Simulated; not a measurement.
# Hf3GeRu: one candidate of a structure search, part 2 of 3

Where does this trial cell of Hf3GeRu go when cell and atoms are let free?

DFT PBE, scalar-relativistic, plane waves, PAW.

**3. A loose first relaxation**

Edit input.yaml of step 2 so:

```diff
@@ -24 +24,6 @@
   eigenvalues: true
+relax:
+  adjacent_minimum: "off"
+  f_tol: 0.04
+  max_steps: 70
+  cell: { stress_tol: 0.4 }
```

The run is started by

```
dft run input.yaml --threads 1 --pin off --max-ram 2560MiB --backend cpu --events-out ev --progress --plain --runs-dir out
```

What it wrote:

```text
Warning: RAYON_NUM_THREADS=1 ignored (pool sized by the plan → 1); use --threads N
Engine: dft, x86_64-unknown-linux-gnu
Pseudopotentials: kind: paw
Pseudopotential: Hf, paw, valence charge 26, recommended cutoff 420 eV (normal), Hf.paw
Pseudopotential: Ge, paw, valence charge 14, recommended cutoff 420 eV (normal), Ge.paw
Pseudopotential: Ru, paw, valence charge 16, recommended cutoff 420 eV (normal), Ru.paw
Functional definition: PBE
  parameter kappa = 0.804
  parameter beta = 0.06672455060314922
  exchange = pbe_x(kappa = kappa, mu = beta*pi^2/3)
  correlation = pbe_c(beta = beta)
Crystal: 5 atoms, lattice volume = 94.173 Å³
Basis set: ecut = 420 eV, 1839 PW (Γ), exchange–correlation on 64×64×64 points (8 copies of the dense FFT grid, shifted against one another)
Bands: 65, of which v1, the nominal top of the filled ones, is band 54 counted from 1 (53 counted from 0)
Symmetry: 48 space group operations
Space group: Pm-3m (ITA 221), of the structure as read, at distance tolerance 4.5e-5 Å
k-points: 10 of 64
Non-local potential: Hf, projectors of the file, l = 0: 3, l = 1: 2, l = 2: 2, l = 3: 3
Non-local potential: Ge, projectors of the file, l = 0: 2, l = 1: 2, l = 2: 3, l = 3: 1
Non-local potential: Ru, projectors of the file, l = 0: 3, l = 1: 2, l = 2: 2, l = 3: 1
PAW form: soft (Blöchl's): semilocal exchange-correlation on the pseudo side does not see the compensation charge
PAW one-centre angular grid: Hf, 590 points (default); XC on 64 Gauss nodes
PAW one-centre angular grid: Ge, 590 points (default); XC on 64 Gauss nodes
PAW one-centre angular grid: Ru, 590 points (default); XC on 64 Gauss nodes
Initial density: superposition of atomic densities (neutral atoms: chi_scale 0, normalization atom), corrected by the library's trained network
Initial wavefunctions: pseudopotential atomic-orbital guess
Functional: x = pbe(κ = 0.804, μ = 0.2195149727645171), c = pbe(β = 0.06672455060314922)
SCF iter   1: F=—  HF=-57333.476112 eV  |F-HF|=—  |Δ(HF+E_count)|=         —  Δρ=4.87e-3  dr2=1.87e-2  ethr=1.77e-3  ⟨swp⟩=5.5  Hψ=2044  notcnv=0
preconditioner: auto → Kerker (q_TF=auto, 2.791 Å⁻¹)  [metal: Δε(μ)=0.076 eV  Ē_g=17.622 eV  σ=0.100 eV  W_gap=0.37  n_scr=32 (ndim 8)  ℏωp=37.1 eV  f_vac=0.000  D(μ)=5.49/eV (n_scr^D=56)]
SCF iter   2: F=—  HF=-57333.479740 eV  |F-HF|=—  |Δ(HF+E_count)|=   3.63e-3  Δρ=2.33e-3  dr2=4.91e-3  ethr=1.73e-5  ⟨swp⟩=2.0  Hψ=1231  notcnv=0  defer=2
SCF iter   3: F=—  HF=-57333.478171 eV  |F-HF|=—  |Δ(HF+E_count)|=   1.57e-3  Δρ=1.02e-3  dr2=1.11e-3  ethr=4.55e-6  ⟨swp⟩=2.0  Hψ=1113  notcnv=0  defer=2
SCF iter   4: F=—  HF=-57333.477953 eV  |F-HF|=—  |Δ(HF+E_count)|=   2.19e-4  Δρ=3.35e-4  dr2=1.12e-4  ethr=1.03e-6  ⟨swp⟩=2.0  Hψ=1147  notcnv=0  defer=2
SCF iter   5: F=—  HF=-57333.477952 eV  |F-HF|=—  |Δ(HF+E_count)|=   8.46e-7  Δρ=1.73e-4  dr2=2.05e-5  ethr=1.04e-7  ⟨swp⟩=2.0  Hψ=1135  notcnv=0  defer=2
SCF iter   6: F=—  HF=-57333.478134 eV  |F-HF|=—  |Δ(HF+E_count)|=   1.82e-4  Δρ=4.74e-5  dr2=1.55e-6  ethr=1.89e-8  ⟨swp⟩=2.0  Hψ=1145  notcnv=0  defer=2
SCF iter   7: F=—  HF=-57333.478134 eV  |F-HF|=—  |Δ(HF+E_count)|=   4.26e-7  Δρ=1.02e-5  dr2=9.19e-8  ethr=9.26e-11  ⟨swp⟩=7.6  Hψ=3364  notcnv=0
SCF iter   8: F=-57333.478134 eV  HF=-57333.478134 eV  |F-HF|=1.92e-8  |Δ(HF+E_count)|=   3.09e-9  Δρ=3.86e-6  dr2=1.24e-8  ethr=8.51e-11  ⟨swp⟩=4.5  Hψ=2363  notcnv=0
SCF 1 converged in 8 iterations: F = -57333.478134 eV  dr2 = 1.24e-8
relax step   1: F+E_penalty+E_count = -57333.47813382 eV  Δ(F+E_penalty+E_count) = +0.000e0 eV  max|allowed force component| = 6.311e-29 eV/Å  Δτ_max = 0.0000 Å  P = +38.903 GPa  Ω = 94.173 Å³  (8 SCF iters, dr2 threshold 1.00e-7 eV, accepted)
Crystal: 5 atoms, lattice volume = 108.628 Å³
Basis set: ecut = 420 eV, 2103 PW (Γ), exchange–correlation on 64×64×64 points (8 copies of the dense FFT grid, shifted against one another)
Initial density: handed on by an earlier stage of this run
Initial wavefunctions: those handed on with the density
iter 1 solved again at ethr=3.31e-4 eV; its pass at ethr=3.10e-3 eV (dr2=3.58e-1 eV) is discarded
SCF iter   1: F=—  HF=-57335.834233 eV  |F-HF|=—  |Δ(HF+E_count)|=         —  Δρ=1.19e-2  dr2=3.57e-1  ethr=3.31e-4  ⟨swp⟩=1.1  Hψ=3379  notcnv=0
preconditioner: auto → Kerker (q_TF=auto, 2.726 Å⁻¹)  [metal: Δε(μ)=0.039 eV  Ē_g=17.303 eV  σ=0.100 eV  W_gap=0.22  n_scr=32 (ndim 8)  ℏωp=34.5 eV  f_vac=0.000  D(μ)=4.42/eV (n_scr^D=32)]
SCF iter   2: F=—  HF=-57335.772526 eV  |F-HF|=—  |Δ(HF+E_count)|=   6.17e-2  Δρ=6.67e-3  dr2=1.22e-1  ethr=3.31e-4  ⟨swp⟩=2.0  Hψ=816  notcnv=0
SCF iter   3: F=—  HF=-57335.746180 eV  |F-HF|=—  |Δ(HF+E_count)|=   2.63e-2  Δρ=2.17e-3  dr2=1.66e-2  ethr=1.13e-4  ⟨swp⟩=2.4  Hψ=1154  notcnv=0
SCF iter   4: F=—  HF=-57335.742065 eV  |F-HF|=—  |Δ(HF+E_count)|=   4.11e-3  Δρ=9.85e-4  dr2=2.41e-3  ethr=1.54e-5  ⟨swp⟩=2.0  Hψ=1164  notcnv=0  defer=1
SCF iter   5: F=—  HF=-57335.741250 eV  |F-HF|=—  |Δ(HF+E_count)|=   8.15e-4  Δρ=4.45e-4  dr2=3.50e-4  ethr=2.23e-6  ⟨swp⟩=2.0  Hψ=933  notcnv=0  defer=1
SCF iter   6: F=—  HF=-57335.741264 eV  |F-HF|=—  |Δ(HF+E_count)|=   1.37e-5  Δρ=1.65e-4  dr2=5.11e-5  ethr=3.24e-7  ⟨swp⟩=2.0  Hψ=1127  notcnv=0  defer=1
SCF iter   7: F=—  HF=-57335.741246 eV  |F-HF|=—  |Δ(HF+E_count)|=   1.76e-5  Δρ=5.94e-5  dr2=4.71e-6  ethr=4.74e-8  ⟨swp⟩=2.0  Hψ=1048  notcnv=0  defer=1
SCF iter   8: F=—  HF=-57335.741247 eV  |F-HF|=—  |Δ(HF+E_count)|=   1.10e-6  Δρ=1.95e-5  dr2=4.54e-7  ethr=4.63e-10  ⟨swp⟩=8.3  Hψ=3519  notcnv=0
SCF iter   9: F=-57335.741247 eV  HF=-57335.741247 eV  |F-HF|=1.37e-7  |Δ(HF+E_count)|=   2.93e-7  Δρ=6.92e-6  dr2=4.89e-8  ethr=4.21e-10  ⟨swp⟩=5.1  Hψ=2468  notcnv=0
SCF 2 converged in 9 iterations: F = -57335.741247 eV  dr2 = 4.89e-8
relax step   2: F+E_penalty+E_count = -57335.74124702 eV  Δ(F+E_penalty+E_count) = -2.263e0 eV  max|allowed force component| = 1.778e-29 eV/Å  Δτ_max = 0.0000 Å  P = +13.263 GPa  Ω = 108.628 Å³  energy of the carried Pulay correction = -1.108e-2 eV  (9 SCF iters, dr2 threshold 5.00e-7 eV, accepted)
Crystal: 5 atoms, lattice volume = 117.972 Å³
Basis set: ecut = 420 eV, 2325 PW (Γ), exchange–correlation on 64×64×64 points (8 copies of the dense FFT grid, shifted against one another)
iter 1 solved again at ethr=1.10e-4 eV; its pass at ethr=3.10e-3 eV (dr2=1.18e-1 eV) is discarded
SCF iter   1: F=—  HF=-57336.208502 eV  |F-HF|=—  |Δ(HF+E_count)|=         —  Δρ=6.34e-3  dr2=1.17e-1  ethr=1.10e-4  ⟨swp⟩=2.0  Hψ=3247  notcnv=0
preconditioner: auto → Kerker (q_TF=auto, 2.688 Å⁻¹)  [metal: Δε(μ)=0.046 eV  Ē_g=17.148 eV  σ=0.100 eV  W_gap=0.25  n_scr=32 (ndim 8)  ℏωp=33.1 eV  f_vac=0.000  D(μ)=4.54/eV (n_scr^D=32)]
SCF iter   2: F=—  HF=-57336.191418 eV  |F-HF|=—  |Δ(HF+E_count)|=   1.71e-2  Δρ=3.96e-3  dr2=5.07e-2  ethr=1.09e-4  ⟨swp⟩=1.7  Hψ=668  notcnv=0
SCF iter   3: F=—  HF=-57336.180963 eV  |F-HF|=—  |Δ(HF+E_count)|=   1.05e-2  Δρ=8.38e-4  dr2=1.65e-3  ethr=4.69e-5  ⟨swp⟩=2.0  Hψ=765  notcnv=0
SCF iter   4: F=—  HF=-57336.180528 eV  |F-HF|=—  |Δ(HF+E_count)|=   4.35e-4  Δρ=4.68e-4  dr2=5.05e-4  ethr=1.53e-6  ⟨swp⟩=2.0  Hψ=1193  notcnv=0
SCF iter   5: F=—  HF=-57336.180519 eV  |F-HF|=—  |Δ(HF+E_count)|=   8.71e-6  Δρ=1.58e-4  dr2=7.23e-5  ethr=4.68e-7  ⟨swp⟩=2.0  Hψ=933  notcnv=0
SCF iter   6: F=—  HF=-57336.180303 eV  |F-HF|=—  |Δ(HF+E_count)|=   2.16e-4  Δρ=8.28e-5  dr2=1.25e-5  ethr=6.69e-8  ⟨swp⟩=2.0  Hψ=1151  notcnv=0
SCF iter   7: F=—  HF=-57336.180301 eV  |F-HF|=—  |Δ(HF+E_count)|=   2.51e-6  Δρ=4.42e-5  dr2=3.68e-6  ethr=1.16e-8  ⟨swp⟩=2.0  Hψ=1122  notcnv=0
SCF iter   8: F=-57336.180300 eV  HF=-57336.180300 eV  |F-HF|=9.05e-8  |Δ(HF+E_count)|=   9.64e-7  Δρ=1.07e-5  dr2=1.43e-7  ethr=4.63e-10  ⟨swp⟩=6.5  Hψ=3071  notcnv=0
SCF 3 converged in 8 iterations: F = -57336.180300 eV  dr2 = 1.43e-7
relax step   3: F+E_penalty+E_count = -57336.18029978 eV  Δ(F+E_penalty+E_count) = -4.391e-1 eV  max|allowed force component| = 2.017e-29 eV/Å  Δτ_max = 0.0000 Å  P = +2.563 GPa  Ω = 117.972 Å³  energy of the carried Pulay correction = -1.744e-2 eV  (8 SCF iters, dr2 threshold 5.00e-7 eV, accepted)
Crystal: 5 atoms, lattice volume = 121.403 Å³
Basis set: ecut = 420 eV, 2373 PW (Γ), exchange–correlation on 64×64×64 points (8 copies of the dense FFT grid, shifted against one another)
iter 1 solved again at ethr=1.34e-5 eV; its pass at ethr=3.10e-3 eV (dr2=1.44e-2 eV) is discarded
SCF iter   1: F=—  HF=-57336.202511 eV  |F-HF|=—  |Δ(HF+E_count)|=         —  Δρ=2.23e-3  dr2=1.42e-2  ethr=1.34e-5  ⟨swp⟩=2.0  Hψ=3179  notcnv=0
preconditioner: auto → Kerker (q_TF=auto, 2.676 Å⁻¹)  [metal: Δε(μ)=0.029 eV  Ē_g=17.106 eV  σ=0.100 eV  W_gap=0.16  n_scr=32 (ndim 8)  ℏωp=32.7 eV  f_vac=0.000  D(μ)=4.75/eV (n_scr^D=32)]
SCF iter   2: F=—  HF=-57336.200423 eV  |F-HF|=—  |Δ(HF+E_count)|=   2.09e-3  Δρ=1.35e-3  dr2=5.90e-3  ethr=1.32e-5  ⟨swp⟩=1.7  Hψ=665  notcnv=0
SCF iter   3: F=—  HF=-57336.199287 eV  |F-HF|=—  |Δ(HF+E_count)|=   1.14e-3  Δρ=2.99e-4  dr2=2.60e-4  ethr=5.46e-6  ⟨swp⟩=2.0  Hψ=765  notcnv=0
SCF iter   4: F=—  HF=-57336.198962 eV  |F-HF|=—  |Δ(HF+E_count)|=   3.25e-4  Δρ=1.75e-4  dr2=7.92e-5  ethr=2.41e-7  ⟨swp⟩=2.0  Hψ=1124  notcnv=0
SCF iter   5: F=—  HF=-57336.198960 eV  |F-HF|=—  |Δ(HF+E_count)|=   1.28e-6  Δρ=5.85e-5  dr2=9.62e-6  ethr=7.33e-8  ⟨swp⟩=2.0  Hψ=954  notcnv=0
SCF iter   6: F=—  HF=-57336.198957 eV  |F-HF|=—  |Δ(HF+E_count)|=   3.48e-6  Δρ=2.78e-5  dr2=1.47e-6  ethr=8.91e-9  ⟨swp⟩=2.0  Hψ=1181  notcnv=0
SCF iter   7: F=—  HF=-57336.198957 eV  |F-HF|=—  |Δ(HF+E_count)|=   2.76e-7  Δρ=1.65e-5  dr2=5.27e-7  ethr=4.63e-10  ⟨swp⟩=6.0  Hψ=2723  notcnv=0
SCF iter   8: F=-57336.198957 eV  HF=-57336.198957 eV  |F-HF|=8.85e-9  |Δ(HF+E_count)|=   1.24e-7  Δρ=3.64e-6  dr2=1.86e-8  ethr=4.63e-10  ⟨swp⟩=4.0  Hψ=2314  notcnv=0
SCF 4 converged in 8 iterations: F = -57336.198957 eV  dr2 = 1.86e-8
relax step   4: F+E_penalty+E_count = -57336.19895658 eV  Δ(F+E_penalty+E_count) = -1.866e-2 eV  max|allowed force component| = 1.673e-28 eV/Å  Δτ_max = 0.0000 Å  P = -0.548 GPa  Ω = 121.403 Å³  energy of the carried Pulay correction = -1.964e-2 eV  (8 SCF iters, dr2 threshold 5.00e-7 eV, accepted)
Crystal: 5 atoms, lattice volume = 120.784 Å³
iter 1 solved again at ethr=4.99e-7 eV; its pass at ethr=3.10e-3 eV (dr2=5.39e-4 eV) is discarded
SCF iter   1: F=—  HF=-57336.200788 eV  |F-HF|=—  |Δ(HF+E_count)|=         —  Δρ=4.00e-4  dr2=4.40e-4  ethr=4.99e-7  ⟨swp⟩=2.3  Hψ=2641  notcnv=0
preconditioner: auto → Kerker (q_TF=auto, 2.678 Å⁻¹)  [metal: Δε(μ)=0.043 eV  Ē_g=17.123 eV  σ=0.100 eV  W_gap=0.24  n_scr=32 (ndim 8)  ℏωp=32.8 eV  f_vac=0.000  D(μ)=4.73/eV (n_scr^D=32)]
SCF iter   2: F=—  HF=-57336.200482 eV  |F-HF|=—  |Δ(HF+E_count)|=   3.06e-4  Δρ=2.35e-4  dr2=1.66e-4  ethr=4.07e-7  ⟨swp⟩=1.7  Hψ=670  notcnv=0
SCF iter   3: F=—  HF=-57336.200454 eV  |F-HF|=—  |Δ(HF+E_count)|=   2.74e-5  Δρ=7.10e-5  dr2=1.54e-5  ethr=1.54e-7  ⟨swp⟩=2.0  Hψ=1004  notcnv=0
SCF iter   4: F=—  HF=-57336.200443 eV  |F-HF|=—  |Δ(HF+E_count)|=   1.16e-5  Δρ=3.37e-5  dr2=3.20e-6  ethr=1.43e-8  ⟨swp⟩=2.0  Hψ=1121  notcnv=0
iter 5 did not close the SCF: its close was put off for the readings that it lacked (scf_convergence_deferred on its scf_iter line)
SCF iter   5: F=-57336.200442 eV  HF=-57336.200443 eV  |F-HF|=3.04e-7  |Δ(HF+E_count)|=   1.91e-8  Δρ=1.35e-5  dr2=2.09e-7  ethr=2.96e-9  ⟨swp⟩=2.0  Hψ=1184  notcnv=0
SCF iter   6: F=-57336.200443 eV  HF=-57336.200443 eV  |F-HF|=3.74e-8  |Δ(HF+E_count)|=   1.28e-7  Δρ=6.42e-6  dr2=5.04e-8  ethr=1.94e-10  ⟨swp⟩=2.9  Hψ=2534  notcnv=0
SCF 5 converged in 6 iterations: F = -57336.200443 eV  dr2 = 5.04e-8
relax step   5: F+E_penalty+E_count = -57336.20044252 eV  Δ(F+E_penalty+E_count) = -1.486e-3 eV  max|allowed force component| = 8.204e-30 eV/Å  Δτ_max = 0.0000 Å  P = -0.016 GPa  Ω = 120.784 Å³  energy of the carried Pulay correction = -1.925e-2 eV  (6 SCF iters, dr2 threshold 5.00e-7 eV, accepted)
Basis set: ecut = 420 eV, 2373 PW (Γ), exchange–correlation on 72×72×72 points (8 copies of the dense FFT grid, shifted against one another)
Initial wavefunctions: pseudopotential atomic-orbital guess (no wavefunctions were taken with the density)
iter 1 solved again at ethr=3.06e-7 eV; its pass at ethr=3.10e-3 eV (dr2=3.31e-4 eV) is discarded
SCF iter   1: F=—  HF=-57336.197641 eV  |F-HF|=—  |Δ(HF+E_count)|=         —  Δρ=2.37e-3  dr2=2.54e-4  ethr=3.06e-7  ⟨swp⟩=3.0  Hψ=3657  notcnv=0
preconditioner: auto → Kerker (q_TF=auto, 2.678 Å⁻¹)  [metal: Δε(μ)=0.040 eV  Ē_g=17.123 eV  σ=0.100 eV  W_gap=0.22  n_scr=32 (ndim 8)  ℏωp=32.8 eV  f_vac=0.000  D(μ)=4.74/eV (n_scr^D=32)]
SCF iter   2: F=—  HF=-57336.221153 eV  |F-HF|=—  |Δ(HF+E_count)|=   2.35e-2  Δρ=1.22e-3  dr2=7.33e-5  ethr=2.35e-7  ⟨swp⟩=2.0  Hψ=1039  notcnv=0
SCF iter   3: F=—  HF=-57336.227699 eV  |F-HF|=—  |Δ(HF+E_count)|=   6.55e-3  Δρ=5.13e-4  dr2=1.44e-5  ethr=6.79e-8  ⟨swp⟩=2.0  Hψ=979  notcnv=0
SCF iter   4: F=—  HF=-57336.229060 eV  |F-HF|=—  |Δ(HF+E_count)|=   1.36e-3  Δρ=3.89e-5  dr2=1.15e-6  ethr=1.33e-8  ⟨swp⟩=2.0  Hψ=968  notcnv=0
SCF iter   5: F=—  HF=-57336.229067 eV  |F-HF|=—  |Δ(HF+E_count)|=   6.68e-6  Δρ=1.41e-5  dr2=2.26e-7  ethr=1.07e-9  ⟨swp⟩=2.0  Hψ=1182  notcnv=0
SCF iter   6: F=—  HF=-57336.229067 eV  |F-HF|=—  |Δ(HF+E_count)|=   1.25e-7  Δρ=6.19e-6  dr2=5.69e-8  ethr=2.09e-10  ⟨swp⟩=2.1  Hψ=1179  notcnv=0
SCF iter   7: F=-57336.229067 eV  HF=-57336.229067 eV  |F-HF|=1.58e-8  |Δ(HF+E_count)|=   4.53e-9  Δρ=2.10e-6  dr2=2.20e-9  ethr=2.96e-12  ⟨swp⟩=3.6  Hψ=2912  notcnv=0
SCF 6 converged in 7 iterations: F = -57336.229067 eV  dr2 = 2.20e-9
relax step   6: F+E_penalty+E_count = -57336.22906732 eV  Δ(F+E_penalty+E_count) = -2.862e-2 eV  max|allowed force component| = 2.243e-29 eV/Å  Δτ_max = 0.0000 Å  P = +0.328 GPa  Ω = 120.784 Å³  stress off target by 3.28e-1 GPa  SCF on the basis re-selected at this cell (its energy is not comparable with the rows above)  (7 SCF iters)
basis re-selected at this cell: Δ(F+E_penalty+E_count) = -2.862e-2 eV, ΔP = +0.344 GPa vs the last step (what re-selecting the basis moved, of the pressure what is left beyond the Pulay correction that the steps carried, after the strain that the cell walked since its last selection, with what the two solves' SCF thresholds leave and, on support functions, any second-order correction that the steps lacked; it is no measure of the basis error at this ecutwfc). The dense FFT grid was sized anew with the basis: this SCF ran on 36×36×36 points, the steps before it on 32×32×32, so part of this shift can come from that change (see relax.cell in the input reference). This SCF's stress stands 3.28e-1 GPa from its target on what of the cell is left free (relax.cell.stress_tol is 4.00e-1 GPa) and its largest allowed force component is 2.24e-29 eV/Å (relax.f_tol is 4.00e-2 eV/Å): within both
SCF converged after 7 iterations
Free energy (F): -57336.229067 eV
Harris-Foulkes:  -57336.229067 eV  (|F-HF|=1.58e-8)
Internal energy: -57336.205379 eV  (E = F + TS)
E sigma→0 (E₀):  -57336.217223 eV
Entropy (-TS):   -0.023688 eV (-4.738 meV/atom)
Fermi energy:    14.775146 eV
--- Per-component energies (eV) ---
  E_band       = -568.449326
  E_kinetic    = 1894.923078
  E_local      = -22708.431650  (includes V_loc(G=0)·N_el)
  E_nonlocal   = -2971.126231
  E_hartree    = 10289.033147
  E_xc         = -1163.197198
  E_vxc        = -1098.028232  (∫ρ·V_xc dr)
  E_paw        = -26262.138500  (= ΣΔE_a)
  E_vpaw       = 3736.147708  (= ΣTr[D̂ρ^β])
  E_aug_tail   = 0.000145  (compensation charges beyond the density's cutoff)
  E_ewald      = -16415.268170
  E_smearing   = -0.023688  (= −TS)
  E_closure    = 0.000000  (closes the sum)
  Σ components = -57336.229067   (vs F -57336.229067, Δ=0.00e0)
--- Forces (eV/Å), atoms counted from 1 ---
  atom   1  Hf     0.00000000     0.00000000    -0.00000000
  atom   2  Hf    -0.00000000     0.00000000     0.00000000
  atom   3  Hf    -0.00000000     0.00000000     0.00000000
  atom   4  Ge     0.00000000    -0.00000000     0.00000000
  atom   5  Ru     0.00000000     0.00000000     0.00000000
  max |Σ_I F_I| component: 5.61e-29 eV/Å
--- Stress (GPa, compression-positive) ---
        0.327975       0.000000      -0.000000
        0.000000       0.327975      -0.000000
       -0.000000      -0.000000       0.327975
  P = ⅓ Tr σ = 0.3280 GPa (3.280 kbar)
--- Band table (eV; the first three rows and the last of 10) ---
  k-point 0: bands = ["-57.5336", "-47.6836", "-47.6745", "-47.6745", "-27.7396", "-27.7396", "-27.7396", "-16.3896", "-16.3896", "-16.3896", "-16.3389", "-16.3389", "-16.3389", "-16.1316", "-16.1316", "-16.1316", "-9.2174", "-9.2174", "-9.2174", "-9.2152", "-9.2152", "2.3122", "2.3122", "2.3122", "2.3195", "2.3195", "2.3195", "2.3593", "2.3745", "2.3745", "2.3745", "2.3829", "2.3829", "2.3997", "2.3997", "2.3997", "2.4099", "2.4099", "2.4099", "2.4131", "2.4131", "2.4131", "6.3970", "10.2049", "10.5509", "10.5509", "10.5509", "10.5965", "10.5965", "13.5295", "13.5295", "14.1777", "14.1777", "14.1777", "15.1406", "16.4471", "16.4471", "16.4471", "18.4415", "18.4415", "18.4415", "19.0933", "19.2635", "19.2635", "19.2635"]
  k-point 1: bands = ["-57.5333", "-47.6831", "-47.6770", "-47.6745", "-27.7393", "-27.7393", "-27.7126", "-16.3853", "-16.3809", "-16.3809", "-16.3442", "-16.3442", "-16.3400", "-16.2168", "-16.1373", "-16.1373", "-9.2174", "-9.2173", "-9.2173", "-9.2151", "-9.2150", "2.3118", "2.3135", "2.3135", "2.3187", "2.3187", "2.3197", "2.3621", "2.3747", "2.3747", "2.3749", "2.3796", "2.3829", "2.3979", "2.3979", "2.3986", "2.4015", "2.4068", "2.4068", "2.4083", "2.4131", "2.4131", "6.7011", "9.9318", "10.5943", "10.6366", "10.8397", "10.8397", "11.3985", "12.5226", "13.9650", "14.0617", "14.0617", "14.7860", "15.6590", "16.0488", "16.0488", "16.2781", "17.9595", "17.9595", "17.9699", "18.3606", "18.5895", "18.6973", "18.6973"]
  k-point 2: bands = ["-57.5329", "-47.6814", "-47.6806", "-47.6745", "-27.7390", "-27.7390", "-27.6855", "-16.3671", "-16.3657", "-16.3657", "-16.3559", "-16.3559", "-16.3410", "-16.3155", "-16.1431", "-16.1431", "-9.2174", "-9.2172", "-9.2172", "-9.2150", "-9.2147", "2.3115", "2.3162", "2.3162", "2.3164", "2.3164", "2.3199", "2.3669", "2.3743", "2.3752", "2.3752", "2.3753", "2.3829", "2.3894", "2.3946", "2.3946", "2.3988", "2.4050", "2.4050", "2.4065", "2.4132", "2.4132", "7.1171", "9.3583", "10.6392", "10.6743", "11.1795", "11.1795", "11.9889", "13.7151", "13.9090", "14.3360", "14.3360", "14.7449", "14.7902", "14.7902", "16.1082", "16.3512", "16.3858", "16.5723", "18.3002", "18.3501", "18.3501", "19.1710", "19.1710"]
  k-point 9: bands = ["-57.5315", "-47.6814", "-47.6814", "-47.6814", "-27.6844", "-27.6844", "-27.6844", "-16.4437", "-16.4422", "-16.4422", "-16.4422", "-16.2720", "-16.2720", "-16.2720", "-16.2497", "-16.2497", "-9.2176", "-9.2176", "-9.2176", "-9.2145", "-9.2145", "2.3117", "2.3117", "2.3117", "2.3205", "2.3205", "2.3205", "2.3649", "2.3649", "2.3649", "2.3665", "2.3665", "2.3825", "2.3825", "2.3825", "2.3879", "2.3879", "2.3946", "2.3968", "2.4181", "2.4181", "2.4181", "7.4022", "11.8968", "11.8968", "11.8968", "12.0180", "12.0180", "12.0180", "13.3410", "13.3410", "14.1126", "14.1126", "14.1126", "14.3324", "15.4832", "15.4832", "15.4832", "16.1395", "16.4678", "16.4678", "16.4678", "17.5047", "17.5047", "18.9324"]
--- Relaxed structure (5 steps of the walk, 5 accepted, 1 SCFs on fresh bases) ---
  F+E_penalty+E_count = -57336.22906732 eV   max|allowed force component| = 2.243e-29 eV/Å   (the final SCF, on the basis selected at the relaxed cell)
  cell:  # Å, volume = 120.7842 Å³
    - [4.943145361425983, 1.0269118648783502e-33, -2.1185229388259588e-33]
    - [2.1824698315106915e-33, 4.943145361425983, 0.0]
    - [-1.7333369499485123e-33, 0.0, 4.943145361425982]
  atoms:
    - { symbol: Hf, position: [-6.685965887861528e-36, 0.5, 0.5] }
    - { symbol: Hf, position: [0.5, 1.5268034219065897e-36, 0.5] }
    - { symbol: Hf, position: [0.5, 0.5, -6.063118286349854e-38] }
    - { symbol: Ge, position: [3.841812220847026e-36, -1.1189209193957267e-36, 1.813423558988628e-36] }
    - { symbol: Ru, position: [0.5, 0.5, 0.5] }
```

Run time: 48 s. Hardware: 1 thread of Intel Xeon at 2.70GHz, shared host; peak memory 0.47 GiB.

Relaxation path:

| step | energy from step 1 (eV/cell) | largest force component (eV/Å) | pressure (GPa) | volume (Å³) |
| --- | --- | --- | --- | --- |
| 1 | 0.0000 | 0.0000 | 38.90 | 94.17 |
| 2 | -2.2631 | 0.0000 | 13.26 | 108.63 |
| 3 | -2.7022 | 0.0000 | 2.56 | 117.97 |
| 4 | -2.7208 | 0.0000 | -0.55 | 121.40 |
| 5 | -2.7223 | 0.0000 | -0.02 | 120.78 |
| 6 | -2.7509 | 0.0000 | 0.33 | 120.78 |

Step 1 is the start. Step 6 repeats the geometry before it on a plane-wave basis chosen anew for that cell, so its energy need not be comparable with the rows above.

|  | before | after | change |
| --- | --- | --- | --- |
| a (Å) | 4.550 | 4.943 | +8.6 % |
| b (Å) | 4.550 | 4.943 | +8.6 % |
| c (Å) | 4.550 | 4.943 | +8.6 % |
| volume (Å³/atom) | 18.83 | 24.16 | +28.3 % |
| shortest distance (Å) | 2.275 | 2.472 | +8.6 % |
| space group (0.01 Å) | Pm-3m | Pm-3m | same |

The run keeps the 48 symmetry operations of the start, so it could not have lowered the symmetry.

(Continued in part 3 of 3.)
